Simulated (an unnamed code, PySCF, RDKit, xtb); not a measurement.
# C4H7BO3: ranking a sample of isomers, part 2 of 3

A sample of isomers of C4H7BO3 is drawn. Aim: find which of them has the lowest free energy at 298.15 K, then its properties. The sample is small against all isomers, and the most stable one of this formula need not be in it.

xtb, the unnamed code and PySCF; isolated molecules. The steps go on from the part before.

## Step 6: After refinement

| label | spin | r2SCAN-D4/def2-SVP (kcal/mol) | B3LYP/def2-SVP, relaxed (kcal/mol) | time |
| --- | --- | --- | --- | --- |
| c278d | singlet | 0.0 | 0.0 | 8.4 s |
| c826a | singlet | 4.0 | 2.8 | 26 s |
| c661a | singlet | 16.0 | 18.0 | 6.9 s |

c278d: Bond lengths: C1–C2 1.334 Å, C2–C3 1.505 Å, C3–C4 1.569 Å, C4–O6 1.422 Å, B5–O6 1.376 Å, B5–O7 1.353 Å, C3–O8 1.424 Å, B5–O8 1.372 Å, C1–H9 1.093 Å, C1–H10 1.093 Å, C2–H11 1.098 Å, C3–H12 1.106 Å, C4–H13 1.103 Å, C4–H14 1.102 Å, O7–H15 0.965 Å. Some angles: C1–C2–C3 125.2°, C2–C3–C4 113.4°, C2–C3–O8 112.2°, C4–C3–O8 104.4°, C3–C4–O6 105.1°, C4–O6–B5 108.1°, O6–B5–O7 124.3°, O6–B5–O8 113.5°, O7–B5–O8 122.2°, C3–O8–B5 108.6°.

c826a: Bond lengths: C2–C3 1.337 Å, C3–C4 1.502 Å, C1–O6 1.413 Å, B5–O6 1.352 Å, C2–O7 1.364 Å, B5–O7 1.386 Å, C4–O8 1.424 Å, B5–O8 1.364 Å, C1–H9 1.104 Å, C1–H10 1.100 Å, C1–H11 1.102 Å, C2–H12 1.093 Å, C3–H13 1.092 Å, C4–H14 1.107 Å, C4–H15 1.107 Å. Some angles: C2–C3–C4 121.3°, C3–C2–O7 123.5°, C3–C4–O8 112.4°, C1–O6–B5 122.0°, O6–B5–O7 116.8°, O6–B5–O8 121.2°, O7–B5–O8 122.1°, C2–O7–B5 117.8°, C4–O8–B5 122.9°, C2–C3–H13 119.9°.

c661a: Bond lengths: C1–C2 1.349 Å, C1–C4 1.524 Å, C3–C4 1.549 Å, C1–B5 1.543 Å, B5–O6 1.375 Å, B5–O7 1.376 Å, C2–O8 1.349 Å, C3–O8 1.449 Å, O6–H9 0.964 Å, O7–H10 0.964 Å, C2–H11 1.092 Å, C3–H12 1.102 Å, C3–H13 1.101 Å, C4–H14 1.103 Å, C4–H15 1.103 Å. Some angles: C1–C2–O8 116.6°, C2–C1–C4 106.7°, C2–C1–B5 125.8°, C4–C1–B5 127.5°, C1–C4–C3 102.6°, C4–C3–O8 106.6°, C1–B5–O6 118.0°, C1–B5–O7 118.7°, O6–B5–O7 123.3°, C2–O8–C3 107.6°.

## Step 7: Harmonic analysis of the finalists

The lowest few in one piece go on as finalists. In this search the thermal terms come from GFN2-xTB at its own nearest minimum. The first, c278d:

The input, start.xyz:

```xyz
15
c278d
C     -0.115760    -1.744960    -1.103451
C      0.763374    -1.591189    -0.111799
C      0.868791    -0.377481     0.772673
C      0.604577    -0.687357     2.288265
B     -0.913251     0.811249     1.524715
O     -0.556384     0.062539     2.622599
O     -1.961801     1.666336     1.493124
O     -0.094965     0.616493     0.441074
H     -0.136738    -2.656985    -1.705489
H     -0.833798    -0.956635    -1.343184
H      1.491172    -2.382210     0.110729
H      1.876886     0.060088     0.648204
H      1.446891    -0.371431     2.926504
H      0.419250    -1.759369     2.465851
H     -2.433789     1.695544     2.333960
```

The run is started by

```sh
$ xtb start.xyz --gfn 2 --ohess tight
```

Output, shortened:

```text
[...]
         ::                     SUMMARY                     ::
         :::::::::::::::::::::::::::::::::::::::::::::::::::::
         :: total energy             -25.658457617457 Eh    ::
         :: gradient norm              0.000154845372 Eh/a0 ::
         :: HOMO-LUMO gap              5.373701871577 eV    ::
         ::.................................................::
         :: SCC energy               -25.912257852747 Eh    ::
         :: -> isotropic ES            0.100075316514 Eh    ::
         :: -> anisotropic ES         -0.001570923725 Eh    ::
         :: -> anisotropic XC          0.003959836956 Eh    ::
         :: -> dispersion             -0.009476319803 Eh    ::
         :: repulsion energy           0.253800235290 Eh    ::
         :: add. restraining           0.000000000000 Eh    ::
         :: total charge               0.000000000000 e     ::
         :::::::::::::::::::::::::::::::::::::::::::::::::::::
[...]
          | TOTAL ENERGY              -25.658457617460 Eh   |
          | TOTAL ENTHALPY            -25.536600180745 Eh   |
          | TOTAL FREE ENERGY         -25.577906587434 Eh   |
          | GRADIENT NORM               0.000154728675 Eh/α |
[...]
```

## Step 8: Thermal terms of the finalists

As xtb prints them, at 298.15 K, with its own treatment of low modes:

| label | SMILES | spin | lowest mode (cm⁻¹) | zero-point (kcal/mol) | G − E (kcal/mol) |
| --- | --- | --- | --- | --- | --- |
| c278d | C=C[C@@H]1COB(O)O1 | singlet | 57 | 71.0 | 50.5 |
| c826a | COB1OC=CCO1 | singlet | 9 | 70.7 | 49.7 |
| c661a | OB(O)C1=COCC1 | singlet | 56 | 71.1 | 50.4 |

## Step 9: The final energy

Single points at CCSD(T)/def2-SVP + MP2/def2-TZVPP - MP2/def2-SVP on the refined geometries decide the order.

c278d, CCSD(T)/def2-SVP:

The input, input.yaml:

```yaml
basis:
  gaussian: {orbitals: def2-SVP}
crystal:
  periodic: [false, false, false]
  atoms:
    - symbol: C
      position_ang: [-0.115760, -1.744960, -1.103451]
    - symbol: C
      position_ang: [0.763374, -1.591189, -0.111799]
    - symbol: C
      position_ang: [0.868791, -0.377481, 0.772673]
    - symbol: C
      position_ang: [0.604577, -0.687357, 2.288265]
    - symbol: B
      position_ang: [-0.913251, 0.811249, 1.524715]
    - symbol: O
      position_ang: [-0.556384, 0.062539, 2.622599]
    - symbol: O
      position_ang: [-1.961801, 1.666336, 1.493124]
    - symbol: O
      position_ang: [-0.094965, 0.616493, 0.441074]
    - symbol: H
      position_ang: [-0.136738, -2.656985, -1.705489]
    - symbol: H
      position_ang: [-0.833798, -0.956635, -1.343184]
    - symbol: H
      position_ang: [1.491172, -2.382210, 0.110729]
    - symbol: H
      position_ang: [1.876886, 0.060088, 0.648204]
    - symbol: H
      position_ang: [1.446891, -0.371431, 2.926504]
    - symbol: H
      position_ang: [0.419250, -1.759369, 2.465851]
    - symbol: H
      position_ang: [-2.433789, 1.695544, 2.333960]
correlation: {method: ccsd_t, frozen_orbitals: {B: 1, C: 1, O: 1, H: 0}}
```

The run is started by

```sh
$ dft run input.yaml --threads 4 --pin off --max-ram 7830MiB --events-out events.jsonl --progress --plain --runs-dir runs
```

Output, shortened:

```text
Warning: RAYON_NUM_THREADS=4 ignored (pool sized by the plan → 4); use --threads N
Functional definition: HF
  name "HF"
[...]
1472 factors; integrals over basis functions are off by at most 1.5e-3 eV
[...]
mean field -11010.93262329 eV, -404.6443104277 hartree, gradient 1.4e-6 eV, S^2 0.000000; 0 other end points of the search recorded, 0 dependent functions left out
8 core orbitals not correlated: weight in the atoms' cores, before any rotation towards them, 1.000 or more for the frozen orbitals, at most 0.000 for the correlated occupied ones
reference -11010.93262329 eV, -404.6443104277 hartree; 22, 22 occupied and 117, 117 virtual orbitals, 1472 factors
second order -31.44188742 eV of doubles, -0.00000000 eV of singles
cycle   1  -31.97999330 eV  change   -5.4e-1 eV  update   1.2e-1
[...]
cycle   9  -32.95144980 eV  change   -1.8e-6 eV  update   1.5e-5
perturbative correction -1.01254739 eV, -0.0372104303 hartree
Total energy: -11044.89662048 eV, -405.8924643026 hartree
```

Run time: 11 s. Hardware: 4 threads of AMD EPYC 9R45 (Zen 5), shared host; peak memory 1.4 GiB.

## Step 10: c278d at MP2/def2-TZVPP

The input, input.yaml:

```yaml
crystal:
  periodic: [false, false, false]
  atoms:
    - {symbol: C, position_ang: [-0.115760, -1.744960, -1.103451]}
    - {symbol: C, position_ang: [0.763374, -1.591189, -0.111799]}
    - {symbol: C, position_ang: [0.868791, -0.377481, 0.772673]}
    - {symbol: C, position_ang: [0.604577, -0.687357, 2.288265]}
    - {symbol: B, position_ang: [-0.913251, 0.811249, 1.524715]}
    - {symbol: O, position_ang: [-0.556384, 0.062539, 2.622599]}
    - {symbol: O, position_ang: [-1.961801, 1.666336, 1.493124]}
    - {symbol: O, position_ang: [-0.094965, 0.616493, 0.441074]}
    - {symbol: H, position_ang: [-0.136738, -2.656985, -1.705489]}
    - {symbol: H, position_ang: [-0.833798, -0.956635, -1.343184]}
    - {symbol: H, position_ang: [1.491172, -2.382210, 0.110729]}
    - {symbol: H, position_ang: [1.876886, 0.060088, 0.648204]}
    - {symbol: H, position_ang: [1.446891, -0.371431, 2.926504]}
    - {symbol: H, position_ang: [0.419250, -1.759369, 2.465851]}
    - {symbol: H, position_ang: [-2.433789, 1.695544, 2.333960]}
basis:
  gaussian:
    orbitals: def2-TZVPP
correlation:
  method: mp2
  frozen_orbitals: {B: 1, C: 1, O: 1, H: 0}
```

The run is started by

```sh
$ dft run input.yaml --threads 4 --pin off --max-ram 7830MiB --events-out events.jsonl --progress --plain --runs-dir runs
```

Output, shortened:

```text
Warning: RAYON_NUM_THREADS=4 ignored (pool sized by the plan → 4); use --threads N
Functional definition: HF
  name "HF"
[...]
2132 factors; integrals over basis functions are off by at most 1.7e-3 eV
[...]
mean field -11023.80409945 eV, -405.1173284521 hartree, gradient 2.1e-6 eV, S^2 0.000000; 0 other end points of the search recorded, 0 dependent functions left out
8 core orbitals not correlated: weight in the atoms' cores, before any rotation towards them, 1.000 or more for the frozen orbitals, at most 0.000 for the correlated occupied ones
reference -11023.80409945 eV, -405.1173284521 hartree; 22, 22 occupied and 316, 316 virtual orbitals, 2132 factors
second order -39.20024115 eV of doubles, -0.00000000 eV of singles
Total energy: -11063.00434060 eV, -406.5579107434 hartree
```

Wall time 3.6 s (4 threads of AMD EPYC 9R45 (Zen 5), shared host); peak memory 1.3 GiB.

## Step 11: c826a at CCSD(T)/def2-SVP

The input, input.yaml:

```yaml
crystal:
  periodic: [false, false, false]
  atoms:
    - symbol: C
      position_ang: [2.127387, -1.331263, -1.713378]
    - symbol: C
      position_ang: [0.500913, 2.050162, 1.233838]
    - symbol: C
      position_ang: [-0.669628, 1.433460, 1.427353]
    - symbol: C
      position_ang: [-0.975250, 0.117701, 0.770621]
    - symbol: B
      position_ang: [1.258339, 0.350079, -0.207144]
    - symbol: O
      position_ang: [2.252945, -0.122837, -0.991614]
    - symbol: O
      position_ang: [1.493076, 1.551511, 0.442079]
    - symbol: O
      position_ang: [0.085399, -0.331512, -0.066566]
    - symbol: H
      position_ang: [1.540789, -1.182479, -2.636617]
    - symbol: H
      position_ang: [3.136116, -1.669441, -1.993773]
    - symbol: H
      position_ang: [1.635695, -2.117911, -1.118185]
    - symbol: H
      position_ang: [0.763171, 3.006820, 1.692712]
    - symbol: H
      position_ang: [-1.423883, 1.886635, 2.074120]
    - symbol: H
      position_ang: [-1.172793, -0.665150, 1.528347]
    - symbol: H
      position_ang: [-1.892732, 0.187614, 0.155545]
basis:
  gaussian: {orbitals: def2-SVP}
magnetization: {spin_polarized: false}
correlation: {method: ccsd_t, frozen_orbitals: {B: 1, C: 1, O: 1, H: 0}}
```

The run is started by

```sh
$ dft run input.yaml --threads 4 --pin off --max-ram 7830MiB --events-out events.jsonl --progress --plain --runs-dir runs
```

Output, shortened:

```text
Warning: RAYON_NUM_THREADS=4 ignored (pool sized by the plan → 4); use --threads N
Functional definition: HF
  name "HF"
[...]
1477 factors; integrals over basis functions are off by at most 1.2e-3 eV
[...]
mean field -11010.74241199 eV, -404.6373202913 hartree, gradient 1.1e-6 eV, S^2 0.000000; 0 other end points of the search recorded, 0 dependent functions left out
8 core orbitals not correlated: weight in the atoms' cores, before any rotation towards them, 1.000 or more for the frozen orbitals, at most 0.000 for the correlated occupied ones
reference -11010.74241199 eV, -404.6373202913 hartree; 22, 22 occupied and 117, 117 virtual orbitals, 1477 factors
second order -31.27128885 eV of doubles, -0.00000000 eV of singles
cycle   1  -31.82722458 eV  change   -5.6e-1 eV  update   1.3e-1
[...]
cycle   9  -32.82010053 eV  change    7.2e-6 eV  update   2.1e-5
perturbative correction -1.00534717 eV, -0.0369458271 hartree
Total energy: -11044.56785968 eV, -405.8803825664 hartree
```

Run time: 11 s. Hardware: 4 threads of AMD EPYC 9R45 (Zen 5), shared host; peak memory 1.4 GiB.

## Step 12: Free energies and the winner

Energies in kcal/mol from c278d; G adds the thermal terms to the CCSD(T)/def2-SVP + MP2/def2-TZVPP - MP2/def2-SVP energy. The columns left of the relaxed level are at the tight-binding geometries.

| label | SMILES | spin | GFN2-xTB | HF/STO-3G | r2SCAN-D4/def2-SVP | B3LYP/def2-SVP | HF/def2-SVP | MP2/def2-SVP | CCSD(T)/def2-SVP + MP2/def2-TZVPP - MP2/def2-SVP | G | share at equilibrium | T1 |
| --- | --- | --- | --- | --- | --- | --- | --- | --- | --- | --- | --- | --- |
| c278d | C=C[C@@H]1COB(O)O1 | singlet | 0.0 | 0.0 | 0.0 | 0.0 | 0.0 | 0.0 | 0.0 | 0.0 | 100.0 % | 0.012 |
| c826a | COB1OC=CCO1 | singlet | -2.5 | -6.7 | 4.0 | 2.8 | 4.4 | 8.3 | 9.1 | 8.2 | < 0.1 % | 0.013 |
| c661a | OB(O)C1=COCC1 | singlet | 16.2 | 24.2 | 16.0 | 18.0 | 22.3 | 18.3 | 16.9 | 16.8 | < 0.1 % | 0.014 |

Lowest found: c278d, `C=C[C@@H]1COB(O)O1`, a singlet. Bond lengths: C1–C2 1.334 Å, C2–C3 1.505 Å, C3–C4 1.569 Å, C4–O6 1.422 Å, B5–O6 1.376 Å, B5–O7 1.353 Å, C3–O8 1.424 Å, B5–O8 1.372 Å, C1–H9 1.093 Å, C1–H10 1.093 Å, C2–H11 1.098 Å, C3–H12 1.106 Å, C4–H13 1.103 Å, C4–H14 1.102 Å, O7–H15 0.965 Å. Some angles: C1–C2–C3 125.2°, C2–C3–C4 113.4°, C2–C3–O8 112.2°, C4–C3–O8 104.4°, C3–C4–O6 105.1°, C4–O6–B5 108.1°, O6–B5–O7 124.3°, O6–B5–O8 113.5°, O7–B5–O8 122.2°, C3–O8–B5 108.6°.

```xyz
15

C    -0.1158   -1.7450   -1.1035
C     0.7634   -1.5912   -0.1118
C     0.8688   -0.3775    0.7727
C     0.6046   -0.6874    2.2883
B    -0.9133    0.8112    1.5247
O    -0.5564    0.0625    2.6226
O    -1.9618    1.6663    1.4931
O    -0.0950    0.6165    0.4411
H    -0.1367   -2.6570   -1.7055
H    -0.8338   -0.9566   -1.3432
H     1.4912   -2.3822    0.1107
H     1.8769    0.0601    0.6482
H     1.4469   -0.3714    2.9265
H     0.4193   -1.7594    2.4659
H    -2.4338    1.6955    2.3340
```

## Step 13: Density, orbitals and dipole (PBE0/def2-SVPD)

The input, input.yaml:

```yaml
crystal:
  periodic: [false, false, false]
  atoms:
    - {symbol: C, position_ang: [-0.115760, -1.744960, -1.103451]}
    - {symbol: C, position_ang: [0.763374, -1.591189, -0.111799]}
    - {symbol: C, position_ang: [0.868791, -0.377481, 0.772673]}
    - {symbol: C, position_ang: [0.604577, -0.687357, 2.288265]}
    - {symbol: B, position_ang: [-0.913251, 0.811249, 1.524715]}
    - {symbol: O, position_ang: [-0.556384, 0.062539, 2.622599]}
    - {symbol: O, position_ang: [-1.961801, 1.666336, 1.493124]}
    - {symbol: O, position_ang: [-0.094965, 0.616493, 0.441074]}
    - {symbol: H, position_ang: [-0.136738, -2.656985, -1.705489]}
    - {symbol: H, position_ang: [-0.833798, -0.956635, -1.343184]}
    - {symbol: H, position_ang: [1.491172, -2.382210, 0.110729]}
    - {symbol: H, position_ang: [1.876886, 0.060088, 0.648204]}
    - {symbol: H, position_ang: [1.446891, -0.371431, 2.926504]}
    - {symbol: H, position_ang: [0.419250, -1.759369, 2.465851]}
    - {symbol: H, position_ang: [-2.433789, 1.695544, 2.333960]}
basis:
  gaussian: {orbitals: def2-SVPD}
hamiltonian: {xc: pbe0}
output: {forces: true, orbitals: {seedname: orbitals}}
```

The run is started by

```sh
$ dft run input.yaml --threads 4 --pin off --max-ram 7830MiB --events-out events.jsonl --progress --plain --runs-dir runs
```

Output, shortened:

```text
Warning: RAYON_NUM_THREADS=4 ignored (pool sized by the plan → 4); use --threads N
Functional definition: PBE0
  name "PBE0"
[...]
1838 factors; their error is unknown
[...]
mean field -11062.76343482 eV, -406.5490576191 hartree, gradient 2.9e-5 eV, S^2 0.000000; 0 other end points of the search recorded, 0 dependent functions left out
[...]
reference -11062.76347715 eV, -406.5490591749 hartree; 30, 30 occupied and 195, 195 virtual orbitals, 1838 factors
[...]
Atom 10 at     1.491172    -2.382210     0.110729 Å, force    -0.047809     0.044632    -0.013980 eV/Å
Atom 11 at     1.876886     0.060088     0.648204 Å, force    -0.091598    -0.013501     0.004623 eV/Å
Atom 12 at     1.446891    -0.371431     2.926504 Å, force    -0.102039     0.013427    -0.053901 eV/Å
Atom 13 at     0.419250    -1.759369     2.465851 Å, force    -0.030200     0.101020    -0.030282 eV/Å
Atom 14 at    -2.433789     1.695544     2.333960 Å, force     0.093218     0.022488    -0.228559 eV/Å
Dipole moment:     0.244741    -0.304540     0.277098 e Å
```

It took 2.1 s on 4 threads of AMD EPYC 9R45 (Zen 5), shared host; peak memory 0.77 GiB.

[end of part 2 of 3]
